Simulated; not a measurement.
# Hg2TeO: how the settings move a single-point run

Aim: see which settings change the result for Hg2TeO, by how much, and at what cost. The cell is built on a prototype (ordering on zincblende) and needn't be the phase found in nature.

Computed with an electronic-structure code (reference: DFT, PBEsol, plane waves, PAW, unless a step's input says otherwise).

### 1 Starting point

It takes space group P-4m2 (No. 115, tetragonal). The conventional cell has a = 4.239 Å, b = 4.239 Å, c = 5.610 Å, α = 90.00°, β = 90.00°, γ = 90.00°. O (site symmetry -4m2) has 4 Hg at 2.33 Å in its first shell of neighbours. Around Hg (site symmetry 2mm) lie 2 O at 2.33 Å and 2 Te at 2.80 Å. Around Te (site symmetry -4m2) lie 4 Hg at 2.80 Å.

Structure file:

```cif
data_structure
_symmetry_space_group_name_H-M 'P-4m2'
_symmetry_Int_Tables_number 115
_cell_length_a 4.2390
_cell_length_b 4.2390
_cell_length_c 5.6102
_cell_angle_alpha 90.000
_cell_angle_beta 90.000
_cell_angle_gamma 90.000
_cell_volume 100.81
loop_
_atom_site_label
_atom_site_type_symbol
_atom_site_symmetry_multiplicity
_atom_site_Wyckoff_symbol
_atom_site_fract_x
_atom_site_fract_y
_atom_site_fract_z
_atom_site_occupancy
O1 O 1 a 0.00000 0.00000 0.00000 1
Hg1 Hg 2 g 0.00000 0.50000 0.82657 1
Te1 Te 1 c 0.50000 0.50000 0.50000 1
```

### 2 The reference run

input.yaml

```yaml
crystal:
  lattice:
    - [4.2390460653, 0.0, 0.0]
    - [0.0, 4.2390460653, 0.0]
    - [0.0, 0.0, 5.6102395464]
  atoms:
    - { symbol: O, position: [0.0, 0.0, 0.0] }
    - { symbol: Hg, position: [0.0, 0.5, 0.8265721723] }
    - { symbol: Te, position: [0.5, 0.5, 0.5] }
    - { symbol: Hg, position: [0.5, 0.0, 0.1734278277] }
kpoints:
  mp_grid: { grid: [4, 4, 4] }
hamiltonian:
  xc: pbesol
scf:
  occupations: { method: fermi_dirac, width: 0.02 }
  n_extra_bands: 5
output:
  forces: true
  stress: true
  eigenvalues: true
  write_density: true
  write_potential: true
  elf: true
  volumetric_format: npy
```

Started as:

```sh
dft run input.yaml --threads 4 --pin off --max-ram 3686MiB --backend cpu --events-out ev --progress --plain --runs-dir out
```

From the output:

```text
[...]
Basis set: ecut = 420 eV, 1971 PW (Γ), exchange–correlation on 60×60×80 points (8 copies of the dense FFT grid, shifted against one another)
[...]
k-points: 18 of 64 (time reversal used)
[...]
SCF iter   1: F=—  HF=-34796.059863 eV  |F-HF|=—  |Δ(HF+E_count)|=         —  Δρ=1.26e-2  dr2=1.88e-1  ethr=1.77e-3  ⟨swp⟩=6.6  Hψ=2537  notcnv=0
preconditioner: auto → LDOS  [metal: Δε(μ)=0.033 eV  Ē_g=9.861 eV  σ=0.020 eV  W_gap=0.39  n_scr=28 (ndim 8)  ℏωp=22.2 eV  f_vac=0.119  D(μ)=2.96/eV (n_scr^D=20)  β→1.0]
SCF iter   2: F=—  HF=-34796.040749 eV  |F-HF|=—  |Δ(HF+E_count)|=   1.91e-2  Δρ=7.69e-3  dr2=4.28e-2  ethr=3.03e-4  ⟨swp⟩=2.0  Hψ=1192  notcnv=0  defer=14
[...]
SCF iter   7: F=—  HF=-34796.031377 eV  |F-HF|=—  |Δ(HF+E_count)|=   4.26e-5  Δρ=2.42e-5  dr2=5.49e-7  ethr=1.26e-8  ⟨swp⟩=2.5  Hψ=1054  notcnv=0  defer=14
SCF iter   8: F=-34796.031377 eV  HF=-34796.031377 eV  |F-HF|=1.97e-8  |Δ(HF+E_count)|=   1.10e-7  Δρ=5.55e-6  dr2=2.83e-8  ethr=1.61e-10  ⟨swp⟩=13.3  Hψ=4880  notcnv=0
[...]
SCF converged after 8 iterations
Free energy (F): -34796.031377 eV
[...]
E sigma→0 (E₀):  -34796.029131 eV
[...]
Fermi energy:    9.126083 eV
[...]
  P = ⅓ Tr σ = -1.2304 GPa (-12.304 kbar)
[...]
```

Wall time 4 s (4 threads of Arm Neoverse N1, shared host); peak memory 0.4 GiB.

### 3 Changed: xc lda

Edit input.yaml of step 2 so:

```diff
@@ -13,3 +13,3 @@
 hamiltonian:
-  xc: pbesol
+  xc: lda
 scf:
@@ -21,5 +21 @@
   eigenvalues: true
-  write_density: true
-  write_potential: true
-  elf: true
-  volumetric_format: npy
```

Started as:

```sh
dft run input.yaml --threads 4 --pin off --max-ram 3686MiB --backend cpu --events-out ev --progress --plain --runs-dir out
```

The log of the run (excerpt; [...] marks lines left out):

```text
Warning: RAYON_NUM_THREADS=4 ignored (pool sized by the plan → 4); use --threads N
scf.n_extra_bands = 5 over 31 filled bands (N_el = 62.0): the run solves 36 bands
[...]
Pseudopotentials: kind: paw
Pseudopotential: O, paw, valence charge 6, recommended cutoff 420 eV (normal), O.paw
Pseudopotential: Hg, paw, valence charge 20, recommended cutoff 420 eV (normal), Hg.paw
Pseudopotential: Te, paw, valence charge 16, recommended cutoff 420 eV (normal), Te.paw
Functional definition: SPW92
[...]
Crystal: 4 atoms, lattice volume = 100.813 Å³
Basis set: ecut = 420 eV, 1971 PW (Γ)
Bands: 36, of which v1, the nominal top of the filled ones, is band 31 counted from 1 (30 counted from 0)
Symmetry: 8 space group operations
Space group: P-4m2 (ITA 115), of the structure as read, at distance tolerance 4.7e-5 Å
k-points: 18 of 64 (time reversal used)
[...]
SCF iter   1: F=—  HF=-34424.856976 eV  |F-HF|=—  |Δ(HF+E_count)|=         —  Δρ=1.41e-2  dr2=2.32e-1  ethr=1.77e-3  ⟨swp⟩=6.6  Hψ=2535  notcnv=0
[...]
SCF iter   8: F=-34424.820092 eV  HF=-34424.820092 eV  |F-HF|=5.02e-9  |Δ(HF+E_count)|=   5.38e-8  Δρ=4.21e-6  dr2=1.37e-8  ethr=1.61e-10  ⟨swp⟩=9.1  Hψ=2895  notcnv=0
[...]
SCF converged after 8 iterations
Free energy (F): -34424.820092 eV
[...]
E sigma→0 (E₀):  -34424.817857 eV
Entropy (-TS):   -0.004470 eV (-1.117 meV/atom)
Fermi energy:    8.921631 eV
[...]
--- Forces (eV/Å), atoms counted from 1 ---
  atom   1  O     -0.00000000     0.00000000     0.00000000
  atom   2  Hg    -0.00000000     0.00000000    -0.03513748
  atom   3  Te     0.00000000     0.00000000    -0.00000000
  atom   4  Hg    -0.00000000     0.00000000     0.03513748
[...]
--- Stress (GPa, compression-positive) ---
       -3.539326       0.000000       0.000000
        0.000000      -3.539326      -0.000000
        0.000000      -0.000000      -3.326165
  P = ⅓ Tr σ = -3.4683 GPa (-34.683 kbar)
--- Band table (eV; the first three rows and the last of 18) ---
[...]
```

Wall time 2.9 s (4 threads of Arm Neoverse N1, shared host); peak memory 0.37 GiB.

Total energies don't compare across a change of functional; the pressure goes from -1.2 to -3.5 GPa. At this fixed cell a lower pressure means that this functional prefers a smaller volume than the reference.

### 4 Changing settings: mixing.ndim 1

Edit input.yaml of step 2 so:

```diff
@@ -17,2 +17,4 @@
   n_extra_bands: 5
+  mixing: { ndim: 1 }
+  max_iter: 100
 output:
@@ -21,5 +23 @@
   eigenvalues: true
-  write_density: true
-  write_potential: true
-  elf: true
-  volumetric_format: npy
```

Started as:

```sh
dft run input.yaml --threads 4 --pin off --max-ram 3686MiB --backend cpu --events-out ev --progress --plain --runs-dir out
```

The log of the run (excerpt; [...] marks lines left out):

```text
Warning: RAYON_NUM_THREADS=4 ignored (pool sized by the plan → 4); use --threads N
scf.n_extra_bands = 5 over 31 filled bands (N_el = 62.0): the run solves 36 bands
[...]
Pseudopotentials: kind: paw
Pseudopotential: O, paw, valence charge 6, recommended cutoff 420 eV (normal), O.paw
Pseudopotential: Hg, paw, valence charge 20, recommended cutoff 420 eV (normal), Hg.paw
Pseudopotential: Te, paw, valence charge 16, recommended cutoff 420 eV (normal), Te.paw
Functional definition: PBEsol
[...]
Crystal: 4 atoms, lattice volume = 100.813 Å³
Basis set: ecut = 420 eV, 1971 PW (Γ), exchange–correlation on 60×60×80 points (8 copies of the dense FFT grid, shifted against one another)
Bands: 36, of which v1, the nominal top of the filled ones, is band 31 counted from 1 (30 counted from 0)
Symmetry: 8 space group operations
Space group: P-4m2 (ITA 115), of the structure as read, at distance tolerance 4.7e-5 Å
[...]
SCF iter  48: F=-34796.031377 eV  HF=-34796.031377 eV  |F-HF|=1.35e-9  |Δ(HF+E_count)|=  1.46e-11  Δρ=1.10e-6  dr2=1.56e-9  ethr=2.52e-12  ⟨swp⟩=1.7  Hψ=2233  notcnv=0
[...]
SCF converged after 48 iterations
Free energy (F): -34796.031377 eV
[...]
E sigma→0 (E₀):  -34796.029131 eV
Entropy (-TS):   -0.004493 eV (-1.123 meV/atom)
Fermi energy:    9.126161 eV
[...]
--- Forces (eV/Å), atoms counted from 1 ---
  atom   1  O     -0.00000000     0.00000000     0.00000000
  atom   2  Hg    -0.00000000     0.00000000    -0.03460771
  atom   3  Te     0.00000000     0.00000000    -0.00000000
  atom   4  Hg    -0.00000000     0.00000000     0.03460771
[...]
--- Stress (GPa, compression-positive) ---
       -1.201634       0.000000       0.000000
        0.000000      -1.201634      -0.000000
        0.000000      -0.000000      -1.287499
  P = ⅓ Tr σ = -1.2303 GPa (-12.303 kbar)
--- Band table (eV; the first three rows and the last of 18) ---
[...]
```

Run time: 40 s. Hardware: 4 threads of Arm Neoverse N1, shared host; peak memory 0.47 GiB.

The changed mixing doesn't alter the result here (within 0.5 meV/atom).

### 5 Variant: ecutwfc 200

Edit input.yaml of step 2 so:

```diff
@@ -21,5 +21,3 @@
   eigenvalues: true
-  write_density: true
-  write_potential: true
-  elf: true
-  volumetric_format: npy
+basis:
+  ecutwfc: 200
```

Started as:

```sh
dft run input.yaml --threads 4 --pin off --max-ram 3686MiB --backend cpu --events-out ev --progress --plain --runs-dir out
```

The log of the run (excerpt; [...] marks lines left out):

```text
Warning: basis.ecutwfc = 200 eV is below the records' recommended 420 eV, and the density's cutoff is lower with it unless basis.ecutrho_ratio is high enough to keep the records' density cutoff: compare with a run at a higher cutoff
Warning: RAYON_NUM_THREADS=4 ignored (pool sized by the plan → 4); use --threads N
scf.n_extra_bands = 5 over 31 filled bands (N_el = 62.0): the run solves 36 bands
[...]
Pseudopotentials: kind: paw
Pseudopotential: O, paw, valence charge 6, recommended cutoff 420 eV (normal), O.paw
Pseudopotential: Hg, paw, valence charge 20, recommended cutoff 420 eV (normal), Hg.paw
Pseudopotential: Te, paw, valence charge 16, recommended cutoff 420 eV (normal), Te.paw
Functional definition: PBEsol
[...]
Crystal: 4 atoms, lattice volume = 100.813 Å³
Basis set: ecut = 200 eV, 633 PW (Γ), exchange–correlation on 40×40×54 points (8 copies of the dense FFT grid, shifted against one another)
Bands: 36, of which v1, the nominal top of the filled ones, is band 31 counted from 1 (30 counted from 0)
Symmetry: 8 space group operations
Space group: P-4m2 (ITA 115), of the structure as read, at distance tolerance 4.7e-5 Å
k-points: 18 of 64 (time reversal used)
[...]
SCF iter   1: F=—  HF=-34765.627567 eV  |F-HF|=—  |Δ(HF+E_count)|=         —  Δρ=1.24e-1  dr2=9.67e0  ethr=1.77e-3  ⟨swp⟩=6.1  Hψ=2331  notcnv=0
[...]
SCF iter   9: F=-34762.028705 eV  HF=-34762.028705 eV  |F-HF|=2.21e-9  |Δ(HF+E_count)|=   1.44e-7  Δρ=3.93e-6  dr2=1.46e-8  ethr=1.61e-10  ⟨swp⟩=7.8  Hψ=2352  notcnv=0
[...]
SCF converged after 9 iterations
Free energy (F): -34762.028705 eV
[...]
E sigma→0 (E₀):  -34762.026519 eV
Entropy (-TS):   -0.004373 eV (-1.093 meV/atom)
Fermi energy:    9.115746 eV
[...]
--- Forces (eV/Å), atoms counted from 1 ---
  atom   1  O     -0.00000000     0.00000000     0.00000000
  atom   2  Hg    -0.00000000     0.00000000     0.17122777
  atom   3  Te     0.00000000     0.00000000    -0.00000000
  atom   4  Hg    -0.00000000     0.00000000    -0.17122777
[...]
--- Stress (GPa, compression-positive) ---
       -6.652346       0.000000       0.000000
        0.000000      -6.652346      -0.000000
        0.000000      -0.000000      -4.105081
  P = ⅓ Tr σ = -5.8033 GPa (-58.033 kbar)
--- Band table (eV; the first three rows and the last of 18) ---
[...]
```

Run time: 1.5 s. Hardware: 4 threads of Arm Neoverse N1, shared host; peak memory 0.31 GiB.

Changing the cutoff moves the energy by +8.50 eV/atom, and the pressure goes from -1.2 to -5.8 GPa and the largest force goes from 0.03 to 0.17 eV/Å. The lower cutoff gives the higher energy: the smaller basis describes the state less well. The log warns that the cutoff is under what these potentials recommend, so the shift is basis error.

### 6 Changed: occupations.method methfessel_paxton, occupations.width 0.05

Edit input.yaml of step 2 so:

```diff
@@ -15,3 +15,3 @@
 scf:
-  occupations: { method: fermi_dirac, width: 0.02 }
+  occupations: { method: methfessel_paxton, width: 0.05 }
   n_extra_bands: 5
@@ -21,5 +21 @@
   eigenvalues: true
-  write_density: true
-  write_potential: true
-  elf: true
-  volumetric_format: npy
```

Started as:

```sh
dft run input.yaml --threads 4 --pin off --max-ram 3686MiB --backend cpu --events-out ev --progress --plain --runs-dir out
```

The log of the run (excerpt; [...] marks lines left out):

```text
Warning: RAYON_NUM_THREADS=4 ignored (pool sized by the plan → 4); use --threads N
scf.n_extra_bands = 5 over 31 filled bands (N_el = 62.0): the run solves 36 bands
[...]
Pseudopotentials: kind: paw
Pseudopotential: O, paw, valence charge 6, recommended cutoff 420 eV (normal), O.paw
Pseudopotential: Hg, paw, valence charge 20, recommended cutoff 420 eV (normal), Hg.paw
Pseudopotential: Te, paw, valence charge 16, recommended cutoff 420 eV (normal), Te.paw
Functional definition: PBEsol
[...]
Crystal: 4 atoms, lattice volume = 100.813 Å³
Basis set: ecut = 420 eV, 1971 PW (Γ), exchange–correlation on 60×60×80 points (8 copies of the dense FFT grid, shifted against one another)
Bands: 36, of which v1, the nominal top of the filled ones, is band 31 counted from 1 (30 counted from 0)
Symmetry: 8 space group operations
Space group: P-4m2 (ITA 115), of the structure as read, at distance tolerance 4.7e-5 Å
[...]
Free energy (F): -34796.028636 eV
[...]
E sigma→0 (E₀):  -34796.028642 eV
Entropy (-TS):   0.000023 eV (0.006 meV/atom)
Fermi energy:    9.110719 eV
Step filling:    the computed levels leave a gap of 0.0000 eV = 0.0 smearing widths at the electron count; against every level under it full and every level over it empty, smearing changes F+E_penalty+E_count by +0.022 meV and its σ→0 estimate by +0.017 meV
[...]
--- Forces (eV/Å), atoms counted from 1 ---
  atom   1  O     -0.00000000     0.00000000     0.00000000
  atom   2  Hg    -0.00000000     0.00000000    -0.03463547
  atom   3  Te     0.00000000     0.00000000    -0.00000000
  atom   4  Hg    -0.00000000     0.00000000     0.03463547
[...]
--- Stress (GPa, compression-positive) ---
       -1.205487       0.000000       0.000000
        0.000000      -1.205487      -0.000000
        0.000000      -0.000000      -1.286579
  P = ⅓ Tr σ = -1.2325 GPa (-12.325 kbar)
--- Band table (eV; the first three rows and the last of 18) ---
[...]
```

Wall time 3.1 s (4 threads of Arm Neoverse N1, shared host); peak memory 0.38 GiB.

Changing the smearing hardly moves the energy: +0.1 meV/atom.

### 7 Changing settings: occupations.width 0.05

Edit input.yaml of step 2 so:

```diff
@@ -15,3 +15,3 @@
 scf:
-  occupations: { method: fermi_dirac, width: 0.02 }
+  occupations: { method: fermi_dirac, width: 0.05 }
   n_extra_bands: 5
@@ -21,5 +21 @@
   eigenvalues: true
-  write_density: true
-  write_potential: true
-  elf: true
-  volumetric_format: npy
```

Started as:

```sh
dft run input.yaml --threads 4 --pin off --max-ram 3686MiB --backend cpu --events-out ev --progress --plain --runs-dir out
```

The log of the run (excerpt; [...] marks lines left out):

```text
Warning: RAYON_NUM_THREADS=4 ignored (pool sized by the plan → 4); use --threads N
scf.n_extra_bands = 5 over 31 filled bands (N_el = 62.0): the run solves 36 bands
[...]
Pseudopotentials: kind: paw
Pseudopotential: O, paw, valence charge 6, recommended cutoff 420 eV (normal), O.paw
Pseudopotential: Hg, paw, valence charge 20, recommended cutoff 420 eV (normal), Hg.paw
Pseudopotential: Te, paw, valence charge 16, recommended cutoff 420 eV (normal), Te.paw
Functional definition: PBEsol
[...]
Crystal: 4 atoms, lattice volume = 100.813 Å³
Basis set: ecut = 420 eV, 1971 PW (Γ), exchange–correlation on 60×60×80 points (8 copies of the dense FFT grid, shifted against one another)
Bands: 36, of which v1, the nominal top of the filled ones, is band 31 counted from 1 (30 counted from 0)
Symmetry: 8 space group operations
Space group: P-4m2 (ITA 115), of the structure as read, at distance tolerance 4.7e-5 Å
k-points: 18 of 64 (time reversal used)
[...]
SCF iter   1: F=—  HF=-34796.067529 eV  |F-HF|=—  |Δ(HF+E_count)|=         —  Δρ=1.24e-2  dr2=1.80e-1  ethr=1.77e-3  ⟨swp⟩=6.3  Hψ=2508  notcnv=0
[...]
SCF iter   7: F=-34796.039480 eV  HF=-34796.039480 eV  |F-HF|=7.38e-9  |Δ(HF+E_count)|=   5.02e-8  Δρ=4.54e-6  dr2=1.51e-8  ethr=1.61e-10  ⟨swp⟩=8.3  Hψ=2946  notcnv=0
[...]
SCF converged after 7 iterations
Free energy (F): -34796.039480 eV
[...]
E sigma→0 (E₀):  -34796.032024 eV
Entropy (-TS):   -0.014913 eV (-3.728 meV/atom)
Fermi energy:    9.183089 eV
[...]
--- Forces (eV/Å), atoms counted from 1 ---
  atom   1  O     -0.00000000     0.00000000     0.00000000
  atom   2  Hg    -0.00000000     0.00000000    -0.03548141
  atom   3  Te     0.00000000     0.00000000    -0.00000000
  atom   4  Hg    -0.00000000     0.00000000     0.03548141
[...]
--- Stress (GPa, compression-positive) ---
       -1.199901       0.000000       0.000000
        0.000000      -1.199901      -0.000000
        0.000000      -0.000000      -1.283094
  P = ⅓ Tr σ = -1.2276 GPa (-12.276 kbar)
--- Band table (eV; the first three rows and the last of 18) ---
[...]
```

Run time: 2.9 s. Hardware: 4 threads of Arm Neoverse N1, shared host; peak memory 0.38 GiB.

Changing the smearing moves the energy by -0.7 meV/atom (σ→0 values).

### 8 Changed: dispersion d4

Edit input.yaml of step 2 so:

```diff
@@ -14,2 +14,3 @@
   xc: pbesol
+  dispersion: d4
 scf:
@@ -21,5 +22 @@
   eigenvalues: true
-  write_density: true
-  write_potential: true
-  elf: true
-  volumetric_format: npy
```

Started as:

```sh
dft run input.yaml --threads 4 --pin off --max-ram 3686MiB --backend cpu --events-out ev --progress --plain --runs-dir out
```

The log of the run (excerpt; [...] marks lines left out):

```text
Warning: RAYON_NUM_THREADS=4 ignored (pool sized by the plan → 4); use --threads N
scf.n_extra_bands = 5 over 31 filled bands (N_el = 62.0): the run solves 36 bands
[...]
Pseudopotentials: kind: paw
Pseudopotential: O, paw, valence charge 6, recommended cutoff 420 eV (normal), O.paw
Pseudopotential: Hg, paw, valence charge 20, recommended cutoff 420 eV (normal), Hg.paw
Pseudopotential: Te, paw, valence charge 16, recommended cutoff 420 eV (normal), Te.paw
Functional definition: PBEsol
[...]
Crystal: 4 atoms, lattice volume = 100.813 Å³
Basis set: ecut = 420 eV, 1971 PW (Γ), exchange–correlation on 60×60×80 points (8 copies of the dense FFT grid, shifted against one another)
Bands: 36, of which v1, the nominal top of the filled ones, is band 31 counted from 1 (30 counted from 0)
Symmetry: 8 space group operations
Space group: P-4m2 (ITA 115), of the structure as read, at distance tolerance 4.7e-5 Å
k-points: 18 of 64 (time reversal used)
[...]
SCF iter   1: F=—  HF=-34796.819844 eV  |F-HF|=—  |Δ(HF+E_count)|=         —  Δρ=1.26e-2  dr2=1.88e-1  ethr=1.77e-3  ⟨swp⟩=6.6  Hψ=2537  notcnv=0
[...]
SCF iter   8: F=-34796.791358 eV  HF=-34796.791358 eV  |F-HF|=1.97e-8  |Δ(HF+E_count)|=   1.10e-7  Δρ=5.55e-6  dr2=2.83e-8  ethr=1.61e-10  ⟨swp⟩=9.2  Hψ=2909  notcnv=0
[...]
SCF converged after 8 iterations
Free energy (F): -34796.791358 eV
[...]
E sigma→0 (E₀):  -34796.789112 eV
Entropy (-TS):   -0.004493 eV (-1.123 meV/atom)
Fermi energy:    9.126083 eV
[...]
--- Forces (eV/Å), atoms counted from 1 ---
  atom   1  O     -0.00000000     0.00000000     0.00000000
  atom   2  Hg    -0.00000000     0.00000000    -0.03682289
  atom   3  Te     0.00000000     0.00000000    -0.00000000
  atom   4  Hg    -0.00000000     0.00000000     0.03682289
[...]
--- Stress (GPa, compression-positive) ---
       -2.356828       0.000000       0.000000
        0.000000      -2.356828      -0.000000
        0.000000      -0.000000      -2.439553
  P = ⅓ Tr σ = -2.3844 GPa (-23.844 kbar)
--- Band table (eV; the first three rows and the last of 18) ---
[...]
```

It took 3 s on 4 threads of Arm Neoverse N1, shared host; peak memory 0.38 GiB.

The energy moves by -190.0 meV/atom, nearly all of it the dispersion term itself (-190.0 meV/atom); that offset belongs to the model and is no gain or loss of stability; the pressure goes from -1.2 to -2.4 GPa.

### 9 All runs together

| run | ending | energy change | pressure (GPa) | gap (eV) | force (eV/Å) | cycles | time |
| --- | --- | --- | --- | --- | --- | --- | --- |
| reference | converged | 0 | -1.2 | 0.00 | 0.03 | 8 | 4 s |
| 1: xc lda | converged | not comparable | -3.5 | 0.00 | 0.04 | 8 | 2.9 s |
| 2: mixing.ndim 1 | converged | 0.0 meV/atom | -1.2 | 0.00 | 0.03 | 48 | 40 s |
| 3: ecutwfc 200 | converged | +8.50 eV/atom | -5.8 | 0.00 | 0.17 | 9 | 1.5 s |
| 4: occupations.method methfessel_paxton, occupations.width 0.05 | converged | +0.1 meV/atom (σ→0) | -1.2 | 0.00 | 0.03 | 8 | 3.1 s |
| 5: occupations.width 0.05 | converged | -0.7 meV/atom (σ→0) | -1.2 | 0.00 | 0.04 | 7 | 2.9 s |
| 6: dispersion d4 | converged | -190.0 meV/atom (offset of the dispersion model) | -2.4 | 0.00 | 0.04 | 8 | 3 s |

Times don't compare one to one where runs were asked for different outputs or read a saved state (see the inputs); cycles may leave out searches for a lower state.

Residual by cycle in the longest SCF loop of each run; runs are numbered as in the table. The quantity is the density residual dr2, in eV.

```
cycle  reference   run 1   run 2   run 3   run 4   run 5   run 6
    1      0.188   0.232   0.188    9.67   0.194    0.18   0.188
    5     1.3e-4  1.6e-4   0.131  8.0e-4  4.0e-4  6.2e-6  1.3e-4
   10          -       -   0.667       -       -       -       -
   14          -       -    2.37       -       -       -       -
   18          -       -    11.5       -       -       -       -
   22          -       -    27.4       -       -       -       -
   27          -       -     115       -       -       -       -
   31          -       -     225       -       -       -       -
   35          -       -     410       -       -       -       -
   39          -       -     571       -       -       -       -
   44          -       -  4.8e-4       -       -       -       -
   48          -       -  1.6e-9       -       -       -       -
```

What this shows: Semilocal functionals close small gaps, and spin-orbit coupling, left out here, moves these band edges, so the missing gap need not be the real solid's. Run 3 ran under the cutoff that the potentials recommend, as the log warns, so basis error is mixed into its values, and swamps them where the cutoff is far short. Of the variants the dearest is «mixing.ndim 1» (40 s), the cheapest «ecutwfc 200» (1.5 s), on a shared host.
